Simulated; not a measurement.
**LaF4: what a guessed cell relaxes into**

Aim: relax a trial structure of LaF4 and see where it ends.

Computed with an electronic-structure code (DFT PBE, scalar-relativistic, plane waves, PAW, unless a step's input says otherwise).

3 further runs of the same task are left out: 2 that didn't finish, 1 set aside as unsound or not needed.

### Step 1. Starting point

The structure is cubic, space group I-43m (No. 217). Conventional cell: a = 5.838 Å, b = 5.838 Å, c = 5.838 Å, α = 90.00°, β = 90.00°, γ = 90.00°. La (site symmetry -43m) has 4 F at 1.74 Å as nearest neighbours. F (site symmetry 3m) is surrounded by 1 La at 1.74 Å.

As a file:

```
CELL_PARAMETERS angstrom
-2.91894 2.91894 2.91894
2.91894 -2.91894 2.91894
2.91894 2.91894 -2.91894
ATOMIC_POSITIONS crystal
La 0.00000 0.00000 0.00000
F 0.34400 0.34400 0.34400
F 0.65600 0.00000 0.00000
F 0.00000 0.00000 0.65600
F 0.00000 0.65600 0.00000
```

The cell is invented: species swapped into a database cell of SiF4 (I-43m, No. 217), with La on the Si sites. Its size is a rough estimate.

### Step 2. A first look at the guess

input.yaml reads:

```yaml
crystal:
  lattice:
    - [-2.91894329, 2.91894329, 2.91894329]
    - [2.91894329, -2.91894329, 2.91894329]
    - [2.91894329, 2.91894329, -2.91894329]
  atoms:
    - { symbol: La, position: [0.0, 0.0, 0.0] }
    - { symbol: F, position: [0.34400001, 0.34400001, 0.34400001] }
    - { symbol: F, position: [0.65599999, 0.0, 0.0] }
    - { symbol: F, position: [0.0, 0.0, 0.65599999] }
    - { symbol: F, position: [0.0, 0.65599999, 0.0] }
basis:
  ecutwfc: 420
kpoints:
  mp_grid: { grid: [4, 4, 4] }
hamiltonian:
  xc: pbe
scf:
  occupations: { method: gaussian, width: 0.1 }
  lower_state_search: "off"
output:
  forces: true
  stress: true
  eigenvalues: true
```

Started as:

```bash
dft run input.yaml --threads 1 --pin off --max-ram 2560MiB --backend cpu --events-out ev --progress --plain --runs-dir out
```

Log, cut to the lines that bear on the results:

```text
[...]
SCF converged after 9 iterations
Free energy (F): -9476.773459 eV
[...]
E sigma→0 (E₀):  -9476.744405 eV
Entropy (-TS):   -0.058108 eV (-11.622 meV/atom)
Fermi energy:    1.549419 eV
[...]
--- Forces (eV/Å), atoms counted from 1 ---
  atom   1  La    -0.00000000     0.00000000    -0.00000000
  atom   2  F      8.75942047     8.75942047     8.75942047
  atom   3  F      8.75942047    -8.75942047    -8.75942047
  atom   4  F     -8.75942047    -8.75942047     8.75942047
  atom   5  F     -8.75942047     8.75942047    -8.75942047
[...]
--- Stress (GPa, compression-positive) ---
       55.980934      -0.000000      -0.000000
       -0.000000      55.980934       0.000000
       -0.000000       0.000000      55.980934
  P = ⅓ Tr σ = 55.9809 GPa (559.809 kbar)
--- Band table (eV; the first three rows and the last of 8) ---
  k-point 0: bands = ["-28.9877", "-23.1379", "-23.1379", "-23.1379", "-18.1763", "-10.2874", "-10.2874", "-10.2874", "-3.2671", "-3.2671", "-3.2671", "-3.1678", "-3.1678", "-2.8476", "-2.8476", "-2.8476", "-1.6559", "1.6609", "1.6609", "1.6609", "7.0975", "9.7208", "9.7208", "9.7208", "10.6504"]
[...]
```

Wall time 2.4 s (1 thread of Arm Neoverse V2, shared host); peak memory 0.3 GiB.

From the probe: pressure 56.0 GPa, largest force 15.17 eV/Å, gap on this mesh none (metal). A guess like this is first relaxed loosely on the coarse mesh.

### Step 3. Rough relaxation on the coarse mesh

Changes to input.yaml since step 2:

```diff
@@ -24 +24,6 @@
   eigenvalues: true
+relax:
+  adjacent_minimum: "off"
+  f_tol: 0.04
+  max_steps: 70
+  cell: { stress_tol: 0.4 }
```

Started as:

```bash
dft run input.yaml --threads 1 --pin off --max-ram 2560MiB --backend cpu --events-out ev --progress --plain --runs-dir out
```

Log:

```text
Warning: RAYON_NUM_THREADS=1 ignored (pool sized by the plan → 1); use --threads N
Engine: dft, aarch64-unknown-linux-gnu
Pseudopotentials: kind: paw
Pseudopotential: La, paw, valence charge 11, recommended cutoff 420 eV (normal), La.paw
Pseudopotential: F, paw, valence charge 7, recommended cutoff 420 eV (normal), F.paw
Functional definition: PBE
  parameter kappa = 0.804
  parameter beta = 0.06672455060314922
  exchange = pbe_x(kappa = kappa, mu = beta*pi^2/3)
  correlation = pbe_c(beta = beta)
Crystal: 5 atoms, lattice volume = 99.480 Å³
Basis set: ecut = 420 eV, 1961 PW (Γ), exchange–correlation on 72×72×72 points (8 copies of the dense FFT grid, shifted against one another)
Bands: 25, of which v1, the nominal top of the filled ones, is band 20 counted from 1 (19 counted from 0)
Symmetry: 24 space group operations
Space group: I-43m (ITA 217), of the structure as read, at distance tolerance 4.6e-5 Å
k-points: 8 of 64 (time reversal used)
Non-local potential: La, projectors of the file, l = 0: 3, l = 1: 2, l = 2: 2, l = 3: 3
Non-local potential: F, projectors of the file, l = 0: 2, l = 1: 2, l = 2: 1
PAW form: soft (Blöchl's): semilocal exchange-correlation on the pseudo side does not see the compensation charge
PAW one-centre angular grid: La, 590 points (default); XC on 64 Gauss nodes
PAW one-centre angular grid: F, 110 points (default); XC on 64 Gauss nodes
Initial density: superposition of atomic densities (neutral atoms: chi_scale 0, normalization atom), corrected by the library's trained network
Initial wavefunctions: pseudopotential atomic-orbital guess
Functional: x = pbe(κ = 0.804, μ = 0.2195149727645171), c = pbe(β = 0.06672455060314922)
SCF iter   1: F=—  HF=-9476.758657 eV  |F-HF|=—  |Δ(HF+E_count)|=         —  Δρ=1.68e-2  dr2=1.64e-1  ethr=1.77e-3  ⟨swp⟩=5.8  Hψ=881  notcnv=0
preconditioner: auto → LDOS  [metal: Δε(μ)=0.032 eV  Ē_g=16.597 eV  σ=0.100 eV  W_gap=0.18  n_scr=18 (ndim 8)  ℏωp=22.6 eV  f_vac=0.354  D(μ)=11.91/eV (n_scr^D=176)  β→1.0]
SCF iter   2: F=—  HF=-9476.776288 eV  |F-HF|=—  |Δ(HF+E_count)|=   1.76e-2  Δρ=5.69e-3  dr2=2.81e-2  ethr=4.21e-4  ⟨swp⟩=3.1  Hψ=475  notcnv=0  defer=8
SCF iter   3: F=—  HF=-9476.776264 eV  |F-HF|=—  |Δ(HF+E_count)|=   2.39e-5  Δρ=3.57e-3  dr2=1.13e-2  ethr=7.20e-5  ⟨swp⟩=2.4  Hψ=260  notcnv=0  defer=8
SCF iter   4: F=—  HF=-9476.775609 eV  |F-HF|=—  |Δ(HF+E_count)|=   6.55e-4  Δρ=2.57e-3  dr2=7.91e-3  ethr=2.89e-5  ⟨swp⟩=2.0  Hψ=220  notcnv=0  defer=8
SCF iter   5: F=—  HF=-9476.774859 eV  |F-HF|=—  |Δ(HF+E_count)|=   7.51e-4  Δρ=1.79e-3  dr2=4.46e-3  ethr=2.03e-5  ⟨swp⟩=1.1  Hψ=193  notcnv=0  defer=8
SCF iter   6: F=—  HF=-9476.773617 eV  |F-HF|=—  |Δ(HF+E_count)|=   1.24e-3  Δρ=6.61e-4  dr2=5.07e-4  ethr=1.14e-5  ⟨swp⟩=2.8  Hψ=337  notcnv=0  defer=8
SCF iter   7: F=—  HF=-9476.773461 eV  |F-HF|=—  |Δ(HF+E_count)|=   1.56e-4  Δρ=7.65e-5  dr2=4.23e-6  ethr=1.30e-6  ⟨swp⟩=2.0  Hψ=307  notcnv=0  defer=8
SCF iter   8: F=—  HF=-9476.773459 eV  |F-HF|=—  |Δ(HF+E_count)|=   1.72e-6  Δρ=1.51e-5  dr2=1.35e-7  ethr=1.08e-8  ⟨swp⟩=2.0  Hψ=357  notcnv=0  defer=8
SCF iter   9: F=-9476.773459 eV  HF=-9476.773459 eV  |F-HF|=2.29e-9  |Δ(HF+E_count)|=   9.11e-8  Δρ=1.74e-6  dr2=2.25e-9  ethr=2.56e-10  ⟨swp⟩=10.8  Hψ=1018  notcnv=0
SCF 1 converged in 9 iterations: F = -9476.773459 eV  dr2 = 2.25e-9
relax step   1: F+E_penalty+E_count = -9476.77345890 eV  Δ(F+E_penalty+E_count) = +0.000e0 eV  max|allowed force component| = 8.759e0 eV/Å  Δτ_max = 0.0000 Å  P = +55.981 GPa  Ω = 99.480 Å³  (9 SCF iters, dr2 threshold 1.00e-7 eV, accepted)
Crystal: 5 atoms, lattice volume = 105.122 Å³
Basis set: ecut = 420 eV, 2093 PW (Γ), exchange–correlation on 72×72×72 points (8 copies of the dense FFT grid, shifted against one another)
Initial density: handed on by an earlier stage of this run
Initial wavefunctions: those handed on with the density
iter 1 solved again at ethr=2.02e-3 eV; its pass at ethr=3.10e-3 eV (dr2=7.90e-1 eV) is discarded
SCF iter   1: F=—  HF=-9485.426458 eV  |F-HF|=—  |Δ(HF+E_count)|=         —  Δρ=2.83e-2  dr2=7.93e-1  ethr=2.02e-3  ⟨swp⟩=1.0  Hψ=1434  notcnv=0
preconditioner: auto → LDOS  [metal: Δε(μ)=0.039 eV  Ē_g=16.722 eV  σ=0.100 eV  W_gap=0.22  n_scr=18 (ndim 8)  ℏωp=22.6 eV  f_vac=0.340  D(μ)=14.32/eV (n_scr^D=224)  β→1.0]
SCF iter   2: F=—  HF=-9485.176039 eV  |F-HF|=—  |Δ(HF+E_count)|=   2.50e-1  Δρ=1.37e-2  dr2=2.76e-1  ethr=2.02e-3  ⟨swp⟩=4.6  Hψ=536  notcnv=0  defer=4
SCF iter   3: F=—  HF=-9485.155730 eV  |F-HF|=—  |Δ(HF+E_count)|=   2.03e-2  Δρ=1.20e-2  dr2=2.41e-1  ethr=7.07e-4  ⟨swp⟩=2.0  Hψ=253  notcnv=0  defer=7
SCF iter   4: F=—  HF=-9485.126166 eV  |F-HF|=—  |Δ(HF+E_count)|=   2.96e-2  Δρ=1.02e-2  dr2=1.60e-1  ethr=6.19e-4  ⟨swp⟩=2.5  Hψ=233  notcnv=0  defer=7
SCF iter   5: F=—  HF=-9485.088295 eV  |F-HF|=—  |Δ(HF+E_count)|=   3.79e-2  Δρ=6.92e-3  dr2=4.89e-2  ethr=4.10e-4  ⟨swp⟩=4.2  Hψ=373  notcnv=0  defer=7
SCF iter   6: F=—  HF=-9485.076203 eV  |F-HF|=—  |Δ(HF+E_count)|=   1.21e-2  Δρ=1.32e-3  dr2=1.62e-3  ethr=1.25e-4  ⟨swp⟩=2.6  Hψ=339  notcnv=0  defer=8
SCF iter   7: F=—  HF=-9485.075965 eV  |F-HF|=—  |Δ(HF+E_count)|=   2.39e-4  Δρ=1.26e-4  dr2=9.16e-6  ethr=4.16e-6  ⟨swp⟩=2.1  Hψ=382  notcnv=0  defer=8
SCF iter   8: F=—  HF=-9485.075991 eV  |F-HF|=—  |Δ(HF+E_count)|=   2.60e-5  Δρ=3.75e-5  dr2=7.68e-7  ethr=2.35e-8  ⟨swp⟩=2.0  Hψ=359  notcnv=0  defer=8
SCF iter   9: F=-9485.075991 eV  HF=-9485.075991 eV  |F-HF|=8.55e-9  |Δ(HF+E_count)|=   1.34e-7  Δρ=6.75e-6  dr2=2.73e-8  ethr=1.28e-9  ⟨swp⟩=11.1  Hψ=1142  notcnv=0
SCF 2 converged in 9 iterations: F = -9485.075991 eV  dr2 = 2.73e-8
relax step   2: F+E_penalty+E_count = -9485.07599097 eV  Δ(F+E_penalty+E_count) = -8.303e0 eV  max|allowed force component| = 2.624e0 eV/Å  Δτ_max = 0.1949 Å  P = +16.842 GPa  Ω = 105.122 Å³  energy of the carried Pulay correction = -1.544e-2 eV  (9 SCF iters, dr2 threshold 5.00e-7 eV, accepted)
Crystal: 5 atoms, lattice volume = 111.688 Å³
Basis set: ecut = 420 eV, 2171 PW (Γ), exchange–correlation on 72×72×72 points (8 copies of the dense FFT grid, shifted against one another)
iter 1 solved again at ethr=3.45e-4 eV; its pass at ethr=3.10e-3 eV (dr2=1.35e-1 eV) is discarded
SCF iter   1: F=—  HF=-9486.449756 eV  |F-HF|=—  |Δ(HF+E_count)|=         —  Δρ=9.01e-3  dr2=1.38e-1  ethr=3.45e-4  ⟨swp⟩=2.0  Hψ=1310  notcnv=0
preconditioner: auto → LDOS  [insulator: Δε(μ)=7.390 eV  Ē_g=14.787 eV  σ=0.100 eV  W_gap=0.65  n_scr=18 (ndim 8)  ℏωp=21.4 eV  f_vac=0.334  D(μ)=19.72/eV (n_scr^D=320)  ε∞_Penn≈3.1  β→1.0]
SCF iter   2: F=—  HF=-9486.417250 eV  |F-HF|=—  |Δ(HF+E_count)|=   3.25e-2  Δρ=6.17e-3  dr2=7.22e-2  ethr=3.45e-4  ⟨swp⟩=3.6  Hψ=410  notcnv=0
SCF iter   3: F=—  HF=-9486.408936 eV  |F-HF|=—  |Δ(HF+E_count)|=   8.31e-3  Δρ=5.02e-3  dr2=5.00e-2  ethr=1.85e-4  ⟨swp⟩=1.6  Hψ=206  notcnv=0
SCF iter   4: F=—  HF=-9486.398100 eV  |F-HF|=—  |Δ(HF+E_count)|=   1.08e-2  Δρ=4.02e-3  dr2=2.18e-2  ethr=1.28e-4  ⟨swp⟩=2.8  Hψ=294  notcnv=0
SCF iter   5: F=—  HF=-9486.392027 eV  |F-HF|=—  |Δ(HF+E_count)|=   6.07e-3  Δρ=1.43e-3  dr2=2.19e-3  ethr=5.60e-5  ⟨swp⟩=2.6  Hψ=353  notcnv=0
SCF iter   6: F=—  HF=-9486.391482 eV  |F-HF|=—  |Δ(HF+E_count)|=   5.45e-4  Δρ=2.39e-4  dr2=2.87e-5  ethr=5.62e-6  ⟨swp⟩=2.0  Hψ=342  notcnv=0
SCF iter   7: F=—  HF=-9486.391529 eV  |F-HF|=—  |Δ(HF+E_count)|=   4.70e-5  Δρ=5.35e-5  dr2=2.22e-6  ethr=7.37e-8  ⟨swp⟩=2.0  Hψ=331  notcnv=0
SCF iter   8: F=-9486.391529 eV  HF=-9486.391529 eV  |F-HF|=9.11e-9  |Δ(HF+E_count)|=   6.27e-7  Δρ=9.31e-6  dr2=4.26e-8  ethr=1.28e-9  ⟨swp⟩=8.6  Hψ=1117  notcnv=0
the search or the solves at the SCF's close seem to have found levels that the self-consistency loop had missed (the run counts 1). By its estimate they hold under 1e-12 electrons; where the run keeps them, the occupations were computed again with them
SCF 3 converged in 8 iterations: F = -9486.391529 eV  dr2 = 4.26e-8
relax step   3: F+E_penalty+E_count = -9486.39152947 eV  Δ(F+E_penalty+E_count) = -1.316e0 eV  max|allowed force component| = 1.275e0 eV/Å  Δτ_max = 0.0646 Å  P = +6.146 GPa  Ω = 111.688 Å³  energy of the carried Pulay correction = -3.237e-2 eV  (8 SCF iters, dr2 threshold 5.00e-7 eV, accepted)
[... from here on, the SCF cycles and remarks between the steps are left out ...]
relax step   4: F+E_penalty+E_count = -9487.13775267 eV  Δ(F+E_penalty+E_count) = -7.462e-1 eV  max|allowed force component| = 4.130e-1 eV/Å  Δτ_max = 0.1358 Å  P = -0.966 GPa  Ω = 110.210 Å³  energy of the carried Pulay correction = -2.865e-2 eV  (7 SCF iters, dr2 threshold 5.00e-7 eV, accepted)
relax step   5: F+E_penalty+E_count = -9487.72161518 eV  Δ(F+E_penalty+E_count) = -5.839e-1 eV  max|allowed force component| = 4.871e-1 eV/Å  Δτ_max = 0.1624 Å  P = +0.563 GPa  Ω = 95.479 Å³  energy of the carried Pulay correction = +1.149e-2 eV  (6 SCF iters, dr2 threshold 5.00e-7 eV, accepted)
relax step   6: F+E_penalty+E_count = -9488.09001264 eV  Δ(F+E_penalty+E_count) = -3.684e-1 eV  max|allowed force component| = 1.359e-1 eV/Å  Δτ_max = 0.1946 Å  P = +4.499 GPa  Ω = 84.140 Å³  energy of the carried Pulay correction = +4.679e-2 eV  (6 SCF iters, dr2 threshold 5.00e-7 eV, accepted)
relax step   7: F+E_penalty+E_count = -9488.11327091 eV  Δ(F+E_penalty+E_count) = -2.326e-2 eV  max|allowed force component| = 2.253e-3 eV/Å  Δτ_max = 0.0352 Å  P = -2.493 GPa  Ω = 92.138 Å³  energy of the carried Pulay correction = +2.146e-2 eV  (6 SCF iters, dr2 threshold 5.00e-7 eV, accepted)
relax step   8: F+E_penalty+E_count = -9488.15164802 eV  Δ(F+E_penalty+E_count) = -3.838e-2 eV  max|allowed force component| = 1.569e-4 eV/Å  Δτ_max = 0.0013 Å  P = +0.678 GPa  Ω = 87.949 Å³  energy of the carried Pulay correction = +3.445e-2 eV  (5 SCF iters, dr2 threshold 5.00e-7 eV, accepted)
relax step   9: F+E_penalty+E_count = -9488.15085473 eV  Δ(F+E_penalty+E_count) = +7.933e-4 eV  max|allowed force component| = 4.367e-5 eV/Å  Δτ_max = 0.0000 Å  P = +0.019 GPa  Ω = 88.742 Å³  energy of the carried Pulay correction = +3.195e-2 eV  (4 SCF iters, dr2 threshold 5.00e-7 eV, accepted)
relax step  10: F+E_penalty+E_count = -9488.13494642 eV  Δ(F+E_penalty+E_count) = +1.591e-2 eV  max|allowed force component| = 4.364e-5 eV/Å  Δτ_max = 0.0000 Å  P = -0.417 GPa  Ω = 88.742 Å³  stress off target by 4.17e-1 GPa  SCF on the basis re-selected at this cell (its energy is not comparable with the rows above)  (6 SCF iters)
relax step  11: F+E_penalty+E_count = -9488.13724098 eV  Δ(F+E_penalty+E_count) = -2.295e-3 eV  max|allowed force component| = 3.922e-5 eV/Å  Δτ_max = 0.0000 Å  P = +0.016 GPa  Ω = 88.236 Å³  energy of the carried Pulay correction = +1.659e-3 eV  (4 SCF iters, dr2 threshold 4.36e-7 eV, accepted)
iter 1 solved again at ethr=1.42e-7 eV; its pass at ethr=3.10e-3 eV (dr2=5.55e-5 eV) is discarded
SCF iter   1: F=—  HF=-9488.134779 eV  |F-HF|=—  |Δ(HF+E_count)|=         —  Δρ=8.08e-5  dr2=8.36e-7  ethr=1.42e-7  ⟨swp⟩=3.0  Hψ=1320  notcnv=0
preconditioner: auto → LDOS  [metal: Δε(μ)=0.077 eV  Ē_g=13.022 eV  σ=0.100 eV  W_gap=0.41  n_scr=18 (ndim 8)  ℏωp=24.0 eV  f_vac=0.210  D(μ)=8.28/eV (n_scr^D=86)  β→1.0]
SCF iter   2: F=—  HF=-9488.134778 eV  |F-HF|=—  |Δ(HF+E_count)|=   1.29e-6  Δρ=3.67e-5  dr2=5.90e-7  ethr=2.14e-9  ⟨swp⟩=2.0  Hψ=348  notcnv=0
SCF iter   3: F=—  HF=-9488.134778 eV  |F-HF|=—  |Δ(HF+E_count)|=   1.74e-7  Δρ=5.64e-6  dr2=1.39e-8  ethr=1.51e-9  ⟨swp⟩=2.0  Hψ=338  notcnv=0
SCF iter   4: F=—  HF=-9488.134778 eV  |F-HF|=—  |Δ(HF+E_count)|=   3.88e-9  Δρ=2.09e-6  dr2=3.80e-9  ethr=8.21e-12  ⟨swp⟩=5.9  Hψ=841  notcnv=0
SCF iter   5: F=-9488.134778 eV  HF=-9488.134778 eV  |F-HF|=6.91e-11  |Δ(HF+E_count)|=  3.78e-10  Δρ=5.34e-7  dr2=1.83e-10  ethr=8.21e-12  ⟨swp⟩=4.0  Hψ=661  notcnv=0
SCF 12 converged in 5 iterations: F = -9488.134778 eV  dr2 = 1.83e-10
relax step  12: F+E_penalty+E_count = -9488.13477789 eV  Δ(F+E_penalty+E_count) = +2.463e-3 eV  max|allowed force component| = 3.914e-5 eV/Å  Δτ_max = 0.0000 Å  P = -0.013 GPa  Ω = 88.236 Å³  stress off target by 1.26e-2 GPa  SCF on the basis re-selected at this cell (its energy is not comparable with the rows above)  (5 SCF iters)
basis re-selected at this cell: Δ(F+E_penalty+E_count) = +2.463e-3 eV, ΔP = -0.028 GPa vs the last step (what re-selecting the basis moved, of the pressure what is left beyond the Pulay correction that the steps carried, after the strain that the cell walked since its last selection, with what the two solves' SCF thresholds leave and, on support functions, any second-order correction that the steps lacked; it is no measure of the basis error at this ecutwfc). This SCF's stress stands 1.26e-2 GPa from its target on what of the cell is left free (relax.cell.stress_tol is 4.00e-1 GPa) and its largest allowed force component is 3.91e-5 eV/Å (relax.f_tol is 4.00e-2 eV/Å): within both
SCF converged after 5 iterations
Free energy (F): -9488.134778 eV
Harris-Foulkes:  -9488.134778 eV  (|F-HF|=6.91e-11)
Internal energy: -9488.093360 eV  (E = F + TS)
E sigma→0 (E₀):  -9488.114069 eV
Entropy (-TS):   -0.041418 eV (-8.284 meV/atom)
Fermi energy:    0.919767 eV
--- Per-component energies (eV) ---
  E_band       = -269.838241
  E_kinetic    = 1009.707547
  E_local      = -3019.583802  (includes V_loc(G=0)·N_el)
  E_nonlocal   = 390.290603
  E_hartree    = 1114.554145
  E_xc         = -456.086375
  E_vxc        = -553.060536  (∫ρ·V_xc dr)
  E_paw        = -6217.063461  (= ΣΔE_a)
  E_vpaw       = -326.307612  (= ΣTr[D̂ρ^β])
  E_aug_tail   = 0.008105  (compensation charges beyond the density's cutoff)
  E_ewald      = -2309.920122
  E_smearing   = -0.041418  (= −TS)
  E_closure    = 0.000000  (closes the sum)
  Σ components = -9488.134778   (vs F -9488.134778, Δ=0.00e0)
--- Forces (eV/Å), atoms counted from 1 ---
  atom   1  La    -0.00000000    -0.00000000     0.00000000
  atom   2  F      0.00003914     0.00003914     0.00003914
  atom   3  F      0.00003914    -0.00003914    -0.00003914
  atom   4  F     -0.00003914    -0.00003914     0.00003914
  atom   5  F     -0.00003914     0.00003914    -0.00003914
  max |Σ_I F_I| component: 1.36e-20 eV/Å
--- Stress (GPa, compression-positive) ---
       -0.012587       0.000000       0.000000
        0.000000      -0.012587       0.000000
        0.000000       0.000000      -0.012587
  P = ⅓ Tr σ = -0.0126 GPa (-0.126 kbar)
--- Band table (eV; the first three rows and the last of 8) ---
  k-point 0: bands = ["-27.2399", "-18.6865", "-18.5707", "-18.5707", "-18.5707", "-11.1592", "-11.1592", "-11.1592", "-0.5906", "-0.5906", "-0.5906", "-0.1048", "0.2828", "0.2828", "0.2828", "0.6397", "0.6397", "0.6397", "1.1130", "1.1130", "7.8095", "7.8095", "7.8095", "7.8446", "7.8446"]
  k-point 1: bands = ["-27.2162", "-18.8288", "-18.6246", "-18.6180", "-18.5748", "-11.1509", "-10.9010", "-10.6621", "-0.6761", "-0.5636", "-0.5222", "-0.3436", "-0.2950", "0.1752", "0.1821", "0.2574", "0.5417", "0.6247", "0.8638", "1.0164", "7.6868", "7.7426", "7.7611", "7.7614", "7.7692"]
  k-point 2: bands = ["-27.1921", "-19.0004", "-18.6768", "-18.6234", "-18.5788", "-11.1425", "-10.6268", "-10.1321", "-1.2555", "-1.1538", "-0.4268", "-0.3810", "-0.0450", "-0.0445", "0.1735", "0.1932", "0.3244", "0.4885", "0.7803", "0.8307", "7.6087", "7.6987", "7.7039", "7.7173", "7.7186"]
  k-point 7: bands = ["-27.1457", "-18.9882", "-18.9882", "-18.9882", "-18.3426", "-10.1134", "-10.1134", "-10.1134", "-1.3922", "-1.3922", "-1.3922", "-1.2507", "-1.2507", "-1.1305", "0.5257", "0.5257", "0.5257", "0.9646", "0.9646", "0.9646", "7.5969", "7.5969", "7.5969", "7.6431", "7.6431"]
--- Relaxed structure (10 steps of the walk, 10 accepted, 2 SCFs on fresh bases) ---
  F+E_penalty+E_count = -9488.13477789 eV   max|allowed force component| = 3.914e-5 eV/Å   (the final SCF, on the basis selected at the relaxed cell)
  cell:  # Å, volume = 88.2361 Å³
    - [-2.8045434728206167, 2.8045434728206167, 2.8045434728206167]
    - [2.8045434728206167, -2.8045434728206167, 2.8045434728206167]
    - [2.8045434728206167, 2.8045434728206167, -2.8045434728206167]
  atoms:
    - { symbol: La, position: [2.852632565084426e-18, 7.057294106328642e-19, -1.6714643936041583e-18] }
    - { symbol: F, position: [0.4999971023386169, 0.4999971023386169, 0.4999971023386169] }
    - { symbol: F, position: [0.5000028976613831, 0.0, 0.0] }
    - { symbol: F, position: [0.0, 0.0, 0.5000028976613831] }
    - { symbol: F, position: [0.0, 0.5000028976613831, 0.0] }
```

Run time: 28 s. Hardware: 1 thread of Arm Neoverse V2, shared host; peak memory 0.33 GiB.

Relaxation path:

```csv
step,energy from step 1 (eV/cell),largest force component (eV/Å),pressure (GPa),volume (Å³)
1,0.0000,8.7594,55.98,99.48
2,-8.3025,2.6244,16.84,105.12
3,-9.6181,1.2755,6.15,111.69
4,-10.3643,0.4130,-0.97,110.21
5,-10.9482,0.4871,0.56,95.48
6,-11.3166,0.1359,4.50,84.14
7,-11.3398,0.0023,-2.49,92.14
8,-11.3782,0.0002,0.68,87.95
9,-11.3774,0.0000,0.02,88.74
10,-11.3615,0.0000,-0.42,88.74
11,-11.3638,0.0000,0.02,88.24
12,-11.3613,0.0000,-0.01,88.24
```

Step 1 is the start. Steps 10, 12 each repeat the geometry before them on a plane-wave basis chosen anew, so the energy can jump there without any move.

Lengths and angles in the start's conventional setting:

|  | before | after | change |
| --- | --- | --- | --- |
| a (Å) | 5.838 | 5.609 | -3.9 % |
| b (Å) | 5.838 | 5.609 | -3.9 % |
| c (Å) | 5.838 | 5.609 | -3.9 % |
| volume (Å³/atom) | 19.90 | 17.65 | -11.3 % |
| shortest distance (Å) | 1.739 | 2.429 | +39.7 % |
| space group (0.01 Å) | I-43m | Im-3m | changed |

(Continued in part 2 of 2.)
